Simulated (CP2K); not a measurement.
# A workflow on TiHSClF2 (SMILES [F][Ti]([F])([SH])[Cl]), part 2 of 2

CP2K 2026.2.

## Step 3: The harmonic vibrations at IPEA1-xTB (run 2)

The input, gas.inp:

```
&GLOBAL
  PROJECT gas
  RUN_TYPE VIBRATIONAL_ANALYSIS
  PRINT_LEVEL LOW
&END GLOBAL
&FORCE_EVAL
  METHOD Quickstep
  &DFT
    # Quickstep
    &QS
      METHOD XTB
      EPS_DEFAULT 1.0E-10
      &XTB
        GFN_TYPE TBLITE
        &TBLITE
          METHOD IPEA1
        &END TBLITE
        CHECK_ATOMIC_CHARGES F
      &END XTB
    &END QS
    # no periodic images
    &POISSON
      PERIODIC NONE
      POISSON_SOLVER ANALYTIC
    &END POISSON
    &SCF
      SCF_GUESS ATOMIC
      EPS_SCF 1.0E-08
      MAX_SCF 150
      ADDED_MOS 4
      &DIAGONALIZATION
        ALGORITHM STANDARD
      &END DIAGONALIZATION
      &MIXING
        METHOD DIRECT_P_MIXING
        ALPHA 0.4
      &END MIXING
      &SMEAR ON
        METHOD FERMI_DIRAC
        ELECTRONIC_TEMPERATURE [K] 300
      &END SMEAR
    &END SCF
    # extra output
    &PRINT
      &MOMENTS
        PERIODIC F
        REFERENCE COM
        MAX_MOMENT 1
      &END MOMENTS
      &MULLIKEN OFF
      &END MULLIKEN
      &HIRSHFELD OFF
      &END HIRSHFELD
    &END PRINT
  &END DFT
  # structure
  &SUBSYS
    &CELL
      ABC 13.8 12.4 13
      PERIODIC NONE
    &END CELL
    &COORD
      F      6.725201     5.257138     8.091286
      Ti     6.358635     6.233446     6.815526
      F      5.114973     7.310434     6.920401
      S      8.091247     7.497334     6.580449
      Cl     6.149182     5.079570     5.070497
      H      8.963820     6.673892     7.094857
    &END COORD
    &TOPOLOGY
      &CENTER_COORDINATES
      &END CENTER_COORDINATES
    &END TOPOLOGY
  &END SUBSYS
&END FORCE_EVAL
&VIBRATIONAL_ANALYSIS
  DX 0.02
  INTENSITIES T
  NPROC_REP 1
  # extra output
  &PRINT
    &PROGRAM_RUN_INFO ON
    &END PROGRAM_RUN_INFO
  &END PRINT
&END VIBRATIONAL_ANALYSIS
```

The run is started by

```console
$ OMP_NUM_THREADS=1 cp2k.psmp -i gas.inp -o gas.out
```

Output, cut to the lines that bear on the results:

```text
CP2K| version string:                                       CP2K version 2026.2
[...]
 GLOBAL| Method name                                                        CP2K
[...]
 GLOBAL| Run type                                           VIBRATIONAL_ANALYSIS
[...]
                             - Atoms:                                          6
[...]
                             - Spherical basis functions:                     39
[...]
  Dipole moment [Debye]
    X=    0.00049945 Y=    0.00232689 Z=    0.00653529     Total=     0.00695513
 VIB|
[...]
 VIB|Frequency (cm^-1)  1.0946772713E+02    1.2941888486E+02    1.6216490471E+02
 VIB|IR int (KM/Mole)   1.1217643450E+01    1.3725979890E+00    4.2337251514E+00
[...]
 VIB|Frequency (cm^-1)  4.3103773798E+02    4.3867766440E+02    5.2992395085E+02
 VIB|IR int (KM/Mole)   4.0508368098E+01    4.3991939914E+01    9.5593879798E+01
[...]
 VIB|Frequency (cm^-1)  6.1015743853E+02    6.9164706440E+02    3.0427289701E+03
 VIB|IR int (KM/Mole)   8.7556866946E+01    1.0352186833E+02    1.8600324714E+01
[...]
```

Wall time 1.6 s (1 thread of Intel Xeon 6975P-C (Granite Rapids), shared host); peak memory 0.2 GiB.

## Step 4: Summary of results

What follows sums up all 2 parts.

| quantity | value |
| --- | --- |
| run 1, IPEA1-xTB: total energy at the end | -20.93650 Eh |
| run 1, IPEA1-xTB: dipole moment (from atomic charges alone) | 1.46 D |
| run 2, IPEA1-xTB: lowest harmonic wavenumber | 109 cm⁻¹ |
| run 2, IPEA1-xTB: highest harmonic wavenumber | 3043 cm⁻¹ |
| run 2, IPEA1-xTB: zero-point energy | 40.0 kJ/mol |

In words: The dipole (run 1, IPEA1-xTB) comes from point charges on the atoms alone, without atomic dipoles, so it is partial. The optimisation (run 1, IPEA1-xTB) took 21 steps and changed the energy by -0.313 eV. All 12 modes (run 2, IPEA1-xTB) are real, so the shape is a minimum at this level.
